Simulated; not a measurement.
# Cs2NaYCl6: the cost of one run

Method: DFT PBEsol, scalar-relativistic, plane waves, PAW.

## (1) The structure to begin with

The cell holds 20 atoms (Cl12Cs4HoNa2Y): a = 7.538 Å, b = 7.538 Å, c = 10.660 Å, α = 90.00°, β = 90.00°, γ = 90.00°.

The coordinates of this cell stand in the input of its own run.

The host was relaxed before at PBEsol: a = 10.660 Å, b = 10.660 Å, c = 10.660 Å, α = 90.00°, β = 90.00°, γ = 90.00° (conventional cell), 30.287 Å³/atom.

Places, in fractions of the supercell: Ho in place of Y at (0.500, 0.500, 0.500). Its neighbours start displaced at random by about 0.03 Å.

## (2) Band edges of the host over the zone

The input, input.yaml:

```yaml
crystal:
  lattice:
    - [0.0, 5.3301967649, 5.3301967649]
    - [5.3301967649, 0.0, 5.3301967649]
    - [5.3301967649, 5.3301967649, 0.0]
  atoms:
    - { symbol: Cs, position: [0.75, 0.75, 0.75] }
    - { symbol: Cs, position: [0.25, 0.25, 0.25] }
    - { symbol: Na, position: [0.5, 0.5, 0.5] }
    - { symbol: "Y", position: [0.0, 0.0, 0.0] }
    - { symbol: Cl, position: [0.7557170152, 0.2442829848, 0.2442829848] }
    - { symbol: Cl, position: [0.2442829848, 0.2442829848, 0.7557170152] }
    - { symbol: Cl, position: [0.2442829848, 0.7557170152, 0.7557170152] }
    - { symbol: Cl, position: [0.2442829848, 0.7557170152, 0.2442829848] }
    - { symbol: Cl, position: [0.7557170152, 0.2442829848, 0.7557170152] }
    - { symbol: Cl, position: [0.7557170152, 0.7557170152, 0.2442829848] }
basis:
  ecutwfc: 420
  xc_grid: 2
kpoints:
  mp_grid: { grid: [4, 4, 4] }
  band_path: { path: [VBM, CBM], npoints: 2 }
hamiltonian:
  xc: pbesol
scf:
  occupations: { method: gaussian, width: 0.02 }
output:
  forces: true
  stress: true
  eigenvalues: true
```

Run with:

```sh
> dft run input.yaml --threads 8 --pin off --max-ram 14336MiB --backend cpu --events-out ev --progress --plain --runs-dir out
```

What time and memory should one allow on 8 threads of Arm Neoverse V1, shared host?

About 5.6 s, with a peak of 0.98 GiB.
